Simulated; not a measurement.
**Sc3B: a trial structure relaxed**

Aim: relax Sc3B from this start, Li3N type (P6/mmm, No. 191), and see where it ends.

Program: an electronic-structure code. Level of theory: DFT r2SCAN, scalar-relativistic, plane waves, PAW. These are calculated values, not measurements.

## Step 1: The structure to begin with

Symmetry: P6/mmm, No. 191, hexagonal system. The conventional cell has a = 4.193 Å, b = 4.193 Å, c = 4.426 Å, α = 90.00°, β = 90.00°, γ = 120.00°. Sc (site symmetry 6/mmm) is surrounded by 2 B at 2.21 Å. Around Sc (site symmetry -6m2) lie 3 Sc at 2.42 Å and 3 B at 2.42 Å. B (site symmetry 6/mmm) has 8 Sc at 2.21 to 2.42 Å as nearest neighbours.

Coordinates:

```
Sc B
1.0
     4.19349    0.00000    0.00000
    -2.09674    3.63167    0.00000
     0.00000    0.00000    4.42579
Sc B
3 1
Direct
  0.00000 0.00000 0.50000
  0.33333 0.66667 0.00000
  0.66667 0.33333 0.00000
  0.00000 0.00000 0.00000
```

## Step 2: A first look at the start

Input file input.yaml:

```yaml
crystal:
  lattice:
    - [4.1934895328, 0.0, 0.0]
    - [-2.0967447664, 3.631668466, 0.0]
    - [0.0, 0.0, 4.425793039]
  atoms:
    - { symbol: Sc, position: [0.0, 0.0, 0.5] }
    - { symbol: Sc, position: [0.3333333333, 0.6666666667, 0.0] }
    - { symbol: Sc, position: [0.6666666667, 0.3333333333, 0.0] }
    - { symbol: B, position: [0.0, 0.0, 0.0] }
basis:
  ecutwfc: 500
kpoints:
  mp_grid: { grid: [6, 6, 4] }
hamiltonian:
  xc: r2scan
scf:
  occupations: { method: gaussian, width: 0.1 }
  lower_state_search: "off"
output:
  forces: true
  stress: true
  eigenvalues: true
```

Started as:

```
$ dft run input.yaml --threads 1 --pin off --max-ram 2560MiB --backend cpu --events-out ev --progress --plain --runs-dir out
```

Output, shortened:

```text
[...]
SCF converged after 7 iterations
Free energy (F): -6576.923021 eV
[...]
E sigma→0 (E₀):  -6576.917710 eV
Entropy (-TS):   -0.010621 eV (-2.655 meV/atom)
Fermi energy:    11.134981 eV
[...]
--- Forces (eV/Å), atoms counted from 1 ---
  atom   1  Sc     0.00000000     0.00000000     0.00000000
  atom   2  Sc     0.00000000     0.00000000     0.00000000
  atom   3  Sc    -0.00000000    -0.00000000    -0.00000000
  atom   4  B     -0.00000000    -0.00000000    -0.00000000
[...]
--- Stress (GPa, compression-positive) ---
       18.661589       0.000000      -0.000000
        0.000000      18.661589      -0.000000
       -0.000000      -0.000000      16.390134
  P = ⅓ Tr σ = 17.9044 GPa (179.044 kbar)
--- Band table (eV; the first three rows and the last of 21) ---
  k-point 0: bands = ["-40.0401", "-39.8717", "-39.2939", "-18.3691", "-18.3691", "-17.7137", "-17.5740", "-17.5740", "-17.3101", "-16.9321", "-16.8037", "-16.8037", "2.8026", "8.4180", "8.9367", "8.9367", "11.2056", "12.3201", "12.3201", "12.6735", "12.6735", "12.7458"]
[...]
```

Wall time 5.2 s (1 thread of Arm Neoverse V2, shared host); peak memory 0.49 GiB.

The probe gives pressure 17.9 GPa, largest force 0.00 eV/Å, gap on this mesh none (metal). With stress or forces this large, a rough relaxation on a coarse mesh goes ahead of the careful one.

## Step 3: A loose first relaxation

input.yaml: that of step 2 with these lines changed.

```diff
@@ -23 +23,6 @@
   eigenvalues: true
+relax:
+  adjacent_minimum: "off"
+  f_tol: 0.04
+  max_steps: 70
+  cell: { stress_tol: 0.4 }
```

Started as:

```
$ dft run input.yaml --threads 1 --pin off --max-ram 2560MiB --backend cpu --events-out ev --progress --plain --runs-dir out
```

Output:

```text
Warning: RAYON_NUM_THREADS=1 ignored (pool sized by the plan → 1); use --threads N
Engine: dft, aarch64-unknown-linux-gnu
Pseudopotentials: kind: paw
Pseudopotential: Sc, paw, valence charge 11, recommended cutoff 500 eV (meta_gga), Sc.paw
Pseudopotential: B, paw, valence charge 3, recommended cutoff 500 eV (meta_gga), B.paw
Functional definition: r2SCAN
  parameter k0 = 0.174
  parameter k1 = 0.065
  parameter a1 = 4.9479
  exchange = r2scan_x(k0 = k0, k1 = k1, a1 = a1)
  correlation = r2scan_c
Crystal: 4 atoms, lattice volume = 67.402 Å³
Basis set: ecut = 500 eV, 1727 PW (Γ), exchange–correlation on 128×128×144 points (64 copies of the dense FFT grid, shifted against one another)
Bands: 22, of which v1, the nominal top of the filled ones, is band 18 counted from 1 (17 counted from 0)
Symmetry: 24 space group operations
Space group: P6/mmm (ITA 191), of the structure as read, at distance tolerance 4.1e-5 Å
k-points: 21 of 144
Non-local potential: Sc, projectors of the file, l = 0: 3, l = 1: 2, l = 2: 3, l = 3: 1
Non-local potential: B, projectors of the file, l = 0: 2, l = 1: 2, l = 2: 1
PAW form: soft (Blöchl's): semilocal exchange-correlation on the pseudo side does not see the compensation charge
PAW frozen core: Sc, regenerated for the run's functional (the file was generated under x = pbe(κ = 0.804, μ = 0.2195149727645171), c = pbe(β = 0.06672455060314922))
PAW frozen core: B, regenerated for the run's functional (the file was generated under x = pbe(κ = 0.804, μ = 0.2195149727645171), c = pbe(β = 0.06672455060314922))
PAW one-centre angular grid: Sc, 590 points (default); XC on 160 Gauss nodes
PAW one-centre angular grid: B, 302 points (default); XC on 160 Gauss nodes
Initial density: superposition of atomic densities (neutral atoms: chi_scale 0, normalization atom), corrected by the library's trained network
Initial wavefunctions: pseudopotential atomic-orbital guess
Functional: x = r2scan, c = r2scan; τ floored in thin density (d = 2e-4 eV/Å³)
SCF iter   1: F=-6576.848916 eV  HF=-6576.799192 eV  |F-HF|=4.97e-2  |Δ(HF+E_count)|=         —  Δρ=1.16e-2  dr2=1.11e-1  dr2_τ=1.55e-1  ethr=1.77e-3  ⟨swp⟩=4.0  Hψ=2023  notcnv=0
preconditioner: auto → Kerker (q_TF=auto, 2.458 Å⁻¹)  [metal: Δε(μ)=0.101 eV  Ē_g=3.903 eV  σ=0.100 eV  W_gap=0.48  n_scr=20 (ndim 8)  ℏωp=15.7 eV  f_vac=0.000  D(μ)=1.75/eV (n_scr^D=8)]
SCF iter   2: F=-6576.917132 eV  HF=-6576.923772 eV  |F-HF|=6.64e-3  |Δ(HF+E_count)|=   1.25e-1  Δρ=5.20e-3  dr2=1.68e-2  dr2_τ=1.42e-3  ethr=3.08e-4  ⟨swp⟩=2.0  Hψ=1090  notcnv=0  defer=1
preconditioner: auto → Resta (q_TF=auto, 2.458 Å⁻¹)  ε∞=17.2  [insulator: Δε(μ)=0.139 eV  Ē_g=3.898 eV  σ=0.100 eV  W_gap=0.65  n_scr=20 (ndim 8)  ℏωp=15.7 eV  f_vac=0.000  D(μ)=2.17/eV (n_scr^D=20)  ε∞_Penn≈17.2]
SCF iter   3: F=-6576.921858 eV  HF=-6576.922787 eV  |F-HF|=9.29e-4  |Δ(HF+E_count)|=   9.85e-4  Δρ=2.02e-3  dr2=3.41e-3  dr2_τ=2.89e-4  ethr=4.67e-5  ⟨swp⟩=3.0  Hψ=987  notcnv=0  defer=1
SCF iter   4: F=-6576.922810 eV  HF=-6576.922996 eV  |F-HF|=1.86e-4  |Δ(HF+E_count)|=   2.08e-4  Δρ=7.77e-4  dr2=6.53e-4  dr2_τ=3.61e-5  ethr=9.47e-6  ⟨swp⟩=2.0  Hψ=648  notcnv=0  defer=1
SCF iter   5: F=-6576.923015 eV  HF=-6576.923020 eV  |F-HF|=4.73e-6  |Δ(HF+E_count)|=   2.42e-5  Δρ=1.60e-4  dr2=2.41e-5  dr2_τ=7.61e-7  ethr=1.81e-6  ⟨swp⟩=2.0  Hψ=657  notcnv=0  defer=1
SCF iter   6: F=-6576.923020 eV  HF=-6576.923021 eV  |F-HF|=6.86e-7  |Δ(HF+E_count)|=   1.23e-6  Δρ=3.55e-5  dr2=1.47e-6  dr2_τ=1.73e-7  ethr=6.70e-8  ⟨swp⟩=3.0  Hψ=848  notcnv=0  defer=1
SCF iter   7: F=-6576.923021 eV  HF=-6576.923021 eV  |F-HF|=3.22e-8  |Δ(HF+E_count)|=   5.66e-8  Δρ=1.33e-5  dr2=9.01e-8  dr2_τ=3.12e-9  ethr=2.78e-10  ⟨swp⟩=3.6  Hψ=1908  notcnv=0
SCF 1 converged in 7 iterations: F = -6576.923021 eV  dr2 = 9.01e-8
relax step   1: F+E_penalty+E_count = -6576.92302098 eV  Δ(F+E_penalty+E_count) = +0.000e0 eV  max|allowed force component| = 3.701e-17 eV/Å  Δτ_max = 0.0000 Å  P = +17.904 GPa  Ω = 67.402 Å³  (7 SCF iters, dr2 threshold 1.00e-7 eV, accepted)
Crystal: 4 atoms, lattice volume = 76.709 Å³
Basis set: ecut = 500 eV, 1907 PW (Γ), exchange–correlation on 128×128×144 points (64 copies of the dense FFT grid, shifted against one another)
Initial density: handed on by an earlier stage of this run
Initial wavefunctions: those handed on with the density
iter 1 solved again at ethr=1.42e-3 eV; its pass at ethr=3.10e-3 eV (dr2=5.10e-1 eV) is discarded
SCF iter   1: F=-6577.169250 eV  HF=-6577.064512 eV  |F-HF|=1.05e-1  |Δ(HF+E_count)|=         —  Δρ=1.47e-2  dr2=5.24e-1  dr2_τ=3.79e-1  ethr=1.42e-3  ⟨swp⟩=1.0  Hψ=2887  notcnv=0
preconditioner: auto → Kerker (q_TF=auto, 2.405 Å⁻¹)  [metal: Δε(μ)=0.062 eV  Ē_g=3.443 eV  σ=0.100 eV  W_gap=0.34  n_scr=20 (ndim 8)  ℏωp=14.7 eV  f_vac=0.000  D(μ)=5.28/eV (n_scr^D=58)]
SCF iter   2: F=-6577.454996 eV  HF=-6577.541797 eV  |F-HF|=8.68e-2  |Δ(HF+E_count)|=   4.77e-1  Δρ=7.85e-3  dr2=1.23e-1  dr2_τ=3.95e-3  ethr=1.42e-3  ⟨swp⟩=2.2  Hψ=760  notcnv=0
SCF iter   3: F=-6577.490367 eV  HF=-6577.522681 eV  |F-HF|=3.23e-2  |Δ(HF+E_count)|=   1.91e-2  Δρ=3.84e-3  dr2=4.13e-2  dr2_τ=1.84e-3  ethr=3.41e-4  ⟨swp⟩=2.0  Hψ=759  notcnv=0  defer=1
SCF iter   4: F=-6577.514617 eV  HF=-6577.516534 eV  |F-HF|=1.92e-3  |Δ(HF+E_count)|=   6.15e-3  Δρ=1.40e-3  dr2=3.70e-3  dr2_τ=1.08e-4  ethr=1.15e-4  ⟨swp⟩=2.0  Hψ=742  notcnv=0  defer=1
SCF iter   5: F=-6577.515516 eV  HF=-6577.515836 eV  |F-HF|=3.20e-4  |Δ(HF+E_count)|=   6.98e-4  Δρ=5.32e-4  dr2=6.53e-4  dr2_τ=2.05e-5  ethr=1.03e-5  ⟨swp⟩=2.0  Hψ=607  notcnv=0  defer=1
SCF iter   6: F=-6577.515716 eV  HF=-6577.515717 eV  |F-HF|=4.69e-7  |Δ(HF+E_count)|=   1.19e-4  Δρ=1.71e-4  dr2=2.53e-5  dr2_τ=9.74e-7  ethr=1.81e-6  ⟨swp⟩=2.0  Hψ=670  notcnv=0  defer=1
SCF iter   7: F=-6577.515719 eV  HF=-6577.515719 eV  |F-HF|=7.95e-8  |Δ(HF+E_count)|=   2.58e-6  Δρ=3.42e-5  dr2=1.10e-6  dr2_τ=4.19e-8  ethr=7.04e-8  ⟨swp⟩=2.0  Hψ=578  notcnv=0  defer=1
SCF iter   8: F=-6577.515720 eV  HF=-6577.515720 eV  |F-HF|=5.24e-8  |Δ(HF+E_count)|=   4.10e-7  Δρ=1.04e-5  dr2=1.40e-7  dr2_τ=3.57e-9  ethr=1.11e-9  ⟨swp⟩=5.6  Hψ=1899  notcnv=0
SCF 2 converged in 8 iterations: F = -6577.515720 eV  dr2 = 1.40e-7
relax step   2: F+E_penalty+E_count = -6577.51571954 eV  Δ(F+E_penalty+E_count) = -5.927e-1 eV  max|allowed force component| = 1.966e-16 eV/Å  Δτ_max = 0.0000 Å  P = +4.074 GPa  Ω = 76.709 Å³  energy of the carried Pulay correction = -4.572e-3 eV  (8 SCF iters, dr2 threshold 4.00e-7 eV, accepted)
Crystal: 4 atoms, lattice volume = 79.933 Å³
Basis set: ecut = 500 eV, 2015 PW (Γ), exchange–correlation on 128×128×144 points (64 copies of the dense FFT grid, shifted against one another)
iter 1 solved again at ethr=2.06e-4 eV; its pass at ethr=3.10e-3 eV (dr2=7.40e-2 eV) is discarded
SCF iter   1: F=-6577.518507 eV  HF=-6577.519060 eV  |F-HF|=5.53e-4  |Δ(HF+E_count)|=         —  Δρ=5.35e-3  dr2=7.57e-2  dr2_τ=3.89e-2  ethr=2.06e-4  ⟨swp⟩=1.0  Hψ=2833  notcnv=0
preconditioner: auto → Kerker (q_TF=auto, 2.389 Å⁻¹)  [metal: Δε(μ)=0.064 eV  Ē_g=3.452 eV  σ=0.100 eV  W_gap=0.34  n_scr=20 (ndim 8)  ℏωp=14.4 eV  f_vac=0.000  D(μ)=4.78/eV (n_scr^D=58)]
SCF iter   2: F=-6577.565972 eV  HF=-6577.574947 eV  |F-HF|=8.98e-3  |Δ(HF+E_count)|=   5.59e-2  Δρ=2.62e-3  dr2=1.29e-2  dr2_τ=8.13e-4  ethr=2.06e-4  ⟨swp⟩=2.0  Hψ=755  notcnv=0
SCF iter   3: F=-6577.570210 eV  HF=-6577.573427 eV  |F-HF|=3.22e-3  |Δ(HF+E_count)|=   1.52e-3  Δρ=1.24e-3  dr2=4.50e-3  dr2_τ=8.25e-5  ethr=3.58e-5  ⟨swp⟩=2.0  Hψ=643  notcnv=0
SCF iter   4: F=-6577.572350 eV  HF=-6577.572520 eV  |F-HF|=1.70e-4  |Δ(HF+E_count)|=   9.07e-4  Δρ=4.07e-4  dr2=3.39e-4  dr2_τ=9.90e-6  ethr=1.25e-5  ⟨swp⟩=2.0  Hψ=664  notcnv=0
SCF iter   5: F=-6577.572446 eV  HF=-6577.572463 eV  |F-HF|=1.75e-5  |Δ(HF+E_count)|=   5.65e-5  Δρ=1.52e-4  dr2=4.29e-5  dr2_τ=1.54e-6  ethr=9.41e-7  ⟨swp⟩=2.0  Hψ=542  notcnv=0
SCF iter   6: F=-6577.572458 eV  HF=-6577.572458 eV  |F-HF|=8.27e-8  |Δ(HF+E_count)|=   5.02e-6  Δρ=3.55e-5  dr2=1.22e-6  dr2_τ=4.42e-8  ethr=1.19e-7  ⟨swp⟩=2.0  Hψ=546  notcnv=0
SCF iter   7: F=-6577.572458 eV  HF=-6577.572458 eV  |F-HF|=5.42e-9  |Δ(HF+E_count)|=   1.99e-7  Δρ=8.28e-6  dr2=7.19e-8  dr2_τ=1.81e-9  ethr=1.11e-9  ⟨swp⟩=5.5  Hψ=1892  notcnv=0
SCF 3 converged in 7 iterations: F = -6577.572458 eV  dr2 = 7.19e-8
relax step   3: F+E_penalty+E_count = -6577.57245826 eV  Δ(F+E_penalty+E_count) = -5.674e-2 eV  max|allowed force component| = 1.850e-16 eV/Å  Δτ_max = 0.0000 Å  P = +0.853 GPa  Ω = 79.933 Å³  energy of the carried Pulay correction = -6.020e-3 eV  (7 SCF iters, dr2 threshold 4.00e-7 eV, accepted)
Crystal: 4 atoms, lattice volume = 80.927 Å³
Basis set: ecut = 500 eV, 2075 PW (Γ), exchange–correlation on 128×128×144 points (64 copies of the dense FFT grid, shifted against one another)
iter 1 solved again at ethr=3.63e-5 eV; its pass at ethr=3.10e-3 eV (dr2=1.31e-2 eV) is discarded
SCF iter   1: F=-6577.568826 eV  HF=-6577.572411 eV  |F-HF|=3.58e-3  |Δ(HF+E_count)|=         —  Δρ=2.21e-3  dr2=1.27e-2  dr2_τ=4.69e-3  ethr=3.63e-5  ⟨swp⟩=1.3  Hψ=2649  notcnv=0
preconditioner: auto → Kerker (q_TF=auto, 2.384 Å⁻¹)  [metal: Δε(μ)=0.058 eV  Ē_g=3.444 eV  σ=0.100 eV  W_gap=0.32  n_scr=20 (ndim 8)  ℏωp=14.3 eV  f_vac=0.000  D(μ)=4.73/eV (n_scr^D=58)]
SCF iter   2: F=-6577.577440 eV  HF=-6577.578463 eV  |F-HF|=1.02e-3  |Δ(HF+E_count)|=   6.05e-3  Δρ=9.85e-4  dr2=1.54e-3  dr2_τ=1.72e-4  ethr=3.52e-5  ⟨swp⟩=2.0  Hψ=660  notcnv=0
SCF iter   3: F=-6577.577931 eV  HF=-6577.578339 eV  |F-HF|=4.09e-4  |Δ(HF+E_count)|=   1.23e-4  Δρ=4.78e-4  dr2=5.93e-4  dr2_τ=7.56e-6  ethr=4.26e-6  ⟨swp⟩=2.0  Hψ=642  notcnv=0
SCF iter   4: F=-6577.578192 eV  HF=-6577.578214 eV  |F-HF|=2.16e-5  |Δ(HF+E_count)|=   1.26e-4  Δρ=1.39e-4  dr2=4.16e-5  dr2_τ=8.96e-7  ethr=1.65e-6  ⟨swp⟩=2.0  Hψ=663  notcnv=0
SCF iter   5: F=-6577.578206 eV  HF=-6577.578208 eV  |F-HF|=1.42e-6  |Δ(HF+E_count)|=   5.87e-6  Δρ=4.66e-5  dr2=3.84e-6  dr2_τ=1.55e-7  ethr=1.16e-7  ⟨swp⟩=2.0  Hψ=543  notcnv=0
SCF iter   6: F=-6577.578207 eV  HF=-6577.578207 eV  |F-HF|=3.79e-9  |Δ(HF+E_count)|=   3.79e-7  Δρ=1.15e-5  dr2=1.35e-7  dr2_τ=3.73e-9  ethr=1.11e-9  ⟨swp⟩=3.8  Hψ=1844  notcnv=0
SCF 4 converged in 6 iterations: F = -6577.578207 eV  dr2 = 1.35e-7
relax step   4: F+E_penalty+E_count = -6577.57820746 eV  Δ(F+E_penalty+E_count) = -5.749e-3 eV  max|allowed force component| = 2.197e-16 eV/Å  Δτ_max = 0.0000 Å  P = +0.031 GPa  Ω = 80.927 Å³  energy of the carried Pulay correction = -6.453e-3 eV  (6 SCF iters, dr2 threshold 4.00e-7 eV, accepted)
Basis set: ecut = 500 eV, 2075 PW (Γ), exchange–correlation on 144×144×144 points (64 copies of the dense FFT grid, shifted against one another)
Initial wavefunctions: pseudopotential atomic-orbital guess (no wavefunctions were taken with the density)
iter 1 solved again at ethr=7.60e-8 eV; its pass at ethr=3.10e-3 eV (dr2=2.74e-5 eV) is discarded
SCF iter   1: F=-6577.587242 eV  HF=-6577.587170 eV  |F-HF|=7.22e-5  |Δ(HF+E_count)|=         —  Δρ=5.09e-4  dr2=2.45e-5  dr2_τ=2.09e-4  ethr=7.60e-8  ⟨swp⟩=3.3  Hψ=3345  notcnv=0
preconditioner: auto → Kerker (q_TF=auto, 2.384 Å⁻¹)  [metal: Δε(μ)=0.067 eV  Ē_g=3.447 eV  σ=0.100 eV  W_gap=0.36  n_scr=20 (ndim 8)  ℏωp=14.3 eV  f_vac=0.000  D(μ)=4.51/eV (n_scr^D=52)]
SCF iter   2: F=-6577.587244 eV  HF=-6577.587228 eV  |F-HF|=1.67e-5  |Δ(HF+E_count)|=   5.81e-5  Δρ=2.72e-4  dr2=7.37e-6  dr2_τ=8.68e-6  ethr=6.79e-8  ⟨swp⟩=3.0  Hψ=945  notcnv=0
SCF iter   3: F=-6577.587241 eV  HF=-6577.587241 eV  |F-HF|=6.07e-8  |Δ(HF+E_count)|=   1.32e-5  Δρ=1.86e-5  dr2=1.44e-7  dr2_τ=6.89e-8  ethr=2.05e-8  ⟨swp⟩=2.0  Hψ=821  notcnv=0
SCF iter   4: F=-6577.587245 eV  HF=-6577.587245 eV  |F-HF|=1.06e-7  |Δ(HF+E_count)|=   4.21e-6  Δρ=8.68e-6  dr2=1.39e-7  dr2_τ=6.68e-9  ethr=3.99e-10  ⟨swp⟩=3.0  Hψ=876  notcnv=0
SCF iter   5: F=-6577.587245 eV  HF=-6577.587245 eV  |F-HF|=1.57e-9  |Δ(HF+E_count)|=   1.18e-8  Δρ=2.77e-6  dr2=1.25e-8  dr2_τ=2.99e-10  ethr=3.87e-10  ⟨swp⟩=2.0  Hψ=529  notcnv=0
SCF iter   6: F=-6577.587245 eV  HF=-6577.587245 eV  |F-HF|=3.21e-10  |Δ(HF+E_count)|=   1.20e-9  Δρ=8.54e-7  dr2=1.02e-9  dr2_τ=5.61e-11  ethr=7.11e-12  ⟨swp⟩=4.1  Hψ=1442  notcnv=0
SCF 5 converged in 6 iterations: F = -6577.587245 eV  dr2 = 1.02e-9
relax step   5: F+E_penalty+E_count = -6577.58724517 eV  Δ(F+E_penalty+E_count) = -9.038e-3 eV  max|allowed force component| = 2.220e-16 eV/Å  Δτ_max = 0.0000 Å  P = +0.084 GPa  Ω = 80.927 Å³  stress off target by 3.11e-1 GPa  SCF on the basis re-selected at this cell (its energy is not comparable with the rows above)  (6 SCF iters)
basis re-selected at this cell: Δ(F+E_penalty+E_count) = -9.038e-3 eV, ΔP = +0.053 GPa vs the last step (what re-selecting the basis moved, of the pressure what is left beyond the Pulay correction that the steps carried, after the strain that the cell walked since its last selection, with what the two solves' SCF thresholds leave and, on support functions, any second-order correction that the steps lacked; it is no measure of the basis error at this ecutwfc). The dense FFT grid was sized anew with the basis: this SCF ran on 36×36×36 points, the steps before it on 32×32×36, so part of this shift can come from that change (see relax.cell in the input reference). This SCF's stress stands 3.11e-1 GPa from its target on what of the cell is left free (relax.cell.stress_tol is 4.00e-1 GPa) and its largest allowed force component is 2.22e-16 eV/Å (relax.f_tol is 4.00e-2 eV/Å): within both
SCF converged after 6 iterations
Free energy (F): -6577.587245 eV
Harris-Foulkes:  -6577.587245 eV  (|F-HF|=3.21e-10)
Internal energy: -6577.564670 eV  (E = F + TS)
E sigma→0 (E₀):  -6577.575958 eV
Entropy (-TS):   -0.022575 eV (-5.644 meV/atom)
Fermi energy:    9.039694 eV
--- Per-component energies (eV) ---
  E_band       = -538.190967
  E_kinetic    = 831.388899
  E_local      = -2775.842834  (includes V_loc(G=0)·N_el)
  E_nonlocal   = 259.267393
  E_hartree    = 976.260623
  E_xc         = -332.099613
  E_vxc        = -466.265926  (∫ρ·V_xc dr)
  E_paw        = -2973.237122  (= ΣΔE_a)
  E_vpaw       = -369.213602  (= ΣTr[D̂ρ^β])
  E_aug_tail   = 0.000014  (compensation charges beyond the density's cutoff)
  E_vtau       = 29.953773  (kinetic-family band-sum trace: ∫τ·v_τ [+ j·A + Jᵃ·Aᵃ] dr)
  E_ewald      = -2562.568112
  E_core_change = -0.733918  (= ΣΔE_core)
  E_smearing   = -0.022575  (= −TS)
  E_closure    = -0.000000  (closes the sum)
  Σ components = -6577.587245   (vs F -6577.587245, Δ=0.00e0)
--- Forces (eV/Å), atoms counted from 1 ---
  atom   1  Sc    -0.00000000     0.00000000     0.00000000
  atom   2  Sc     0.00000000    -0.00000000     0.00000000
  atom   3  Sc    -0.00000000     0.00000000    -0.00000000
  atom   4  B      0.00000000     0.00000000     0.00000000
  max |Σ_I F_I| component: 1.85e-17 eV/Å
--- Stress (GPa, compression-positive) ---
        0.281738      -0.000000      -0.000000
       -0.000000       0.281738      -0.000000
       -0.000000      -0.000000      -0.311010
  P = ⅓ Tr σ = 0.0842 GPa (0.842 kbar)
--- Band table (eV; the first three rows and the last of 21) ---
  k-point 0: bands = ["-42.6003", "-42.5508", "-42.1745", "-20.6635", "-20.6635", "-20.2584", "-20.2584", "-20.2032", "-19.9892", "-19.7648", "-19.6904", "-19.6904", "1.0212", "6.6815", "7.0044", "7.0044", "8.7254", "10.0903", "10.0903", "10.2221", "10.2221", "10.4333"]
  k-point 1: bands = ["-42.5957", "-42.5554", "-42.1744", "-20.6632", "-20.6632", "-20.2555", "-20.2555", "-20.1768", "-20.0214", "-19.7661", "-19.6932", "-19.6932", "1.3659", "6.3479", "6.7899", "6.7899", "8.2994", "9.3395", "9.3395", "10.8199", "10.8199", "11.0127"]
  k-point 2: bands = ["-42.5896", "-42.5614", "-42.1744", "-20.6630", "-20.6630", "-20.2526", "-20.2526", "-20.1273", "-20.0765", "-19.7675", "-19.6959", "-19.6959", "1.8169", "5.5856", "6.6095", "6.6095", "8.6675", "9.0213", "9.0213", "10.5858", "10.9341", "10.9341"]
  k-point 20: bands = ["-42.5891", "-42.3706", "-42.3706", "-20.8446", "-20.2718", "-20.2718", "-20.1843", "-20.1843", "-20.1071", "-19.9094", "-19.9094", "-19.5246", "2.6941", "6.1067", "6.7668", "6.7668", "8.5045", "8.5045", "9.9675", "10.0201", "10.0580", "10.0580"]
--- Relaxed structure (4 steps of the walk, 4 accepted, 1 SCFs on fresh bases) ---
  F+E_penalty+E_count = -6577.58724517 eV   max|allowed force component| = 2.220e-16 eV/Å   (the final SCF, on the basis selected at the relaxed cell)
  cell:  # Å, volume = 80.9272 Å³
    - [4.477658166785486, 8.682333954969693e-34, 9.922667377108219e-34]
    - [-2.238829083392743, 3.8777657218990895, -3.8155627523036e-34]
    - [4.188938292262272e-34, 1.396312764087424e-34, 4.660817837689796]
  atoms:
    - { symbol: Sc, position: [2.645028403270852e-33, 1.3478851354064092e-34, 0.5000000000000001] }
    - { symbol: Sc, position: [0.33333333333333337, 0.6666666666666669, 8.893024407220226e-35] }
    - { symbol: Sc, position: [0.6666666666666667, 0.33333333333333337, -5.612322825964723e-35] }
    - { symbol: B, position: [-4.317409481789909e-34, 1.9665865090355802e-34, -6.147774120314709e-36] }
```

It took 28 s on 1 thread of Arm Neoverse V2, shared host; peak memory 0.57 GiB.

Relaxation path:

| step | E - E(step 1) (eV/cell) | largest force component (eV/Å) | pressure (GPa) | volume (Å³) |
| --- | --- | --- | --- | --- |
| 1 | 0.0000 | 0.0000 | 17.90 | 67.40 |
| 2 | -0.5927 | 0.0000 | 4.07 | 76.71 |
| 3 | -0.6494 | 0.0000 | 0.85 | 79.93 |
| 4 | -0.6552 | 0.0000 | 0.03 | 80.93 |
| 5 | -0.6642 | 0.0000 | 0.08 | 80.93 |

Step 1 is the start. Step 5 repeats the geometry before it on a plane-wave basis chosen anew for that cell, so its energy need not be comparable with the rows above.

|  | before | after | change |
| --- | --- | --- | --- |
| a (Å) | 4.193 | 4.478 | +6.8 % |
| b (Å) | 4.193 | 4.478 | +6.8 % |
| c (Å) | 4.426 | 4.661 | +5.3 % |
| volume (Å³/atom) | 16.85 | 20.23 | +20.1 % |
| shortest distance (Å) | 2.213 | 2.330 | +5.3 % |
| space group (0.01 Å) | P6/mmm | P6/mmm | same |

The run keeps the 24 symmetry operations of the start, so it could not have lowered the symmetry.

(Part 1 of 2 ends here.)
